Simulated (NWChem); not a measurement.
Molecule: C2H6F2Si; SMILES C[Si](C)(F)F

Program: NWChem. Medium grid unless said otherwise, to which SCAN and Minnesota functionals are sensitive. The geometry was optimised at PBE0/def2-SVP.

Q: Among these, which level gives the highest value of “dipole (D)”?
A. TPSSh/def2-SVP
B. r2SCAN/def2-SVP
C. Hartree-Fock/def2-SVP
D. PBE/def2-SVP

A: C, Hartree-Fock/def2-SVP. Values: PBE/def2-SVP 2.34; TPSSh/def2-SVP 2.38; r2SCAN/def2-SVP 2.44; Hartree-Fock/def2-SVP 2.76
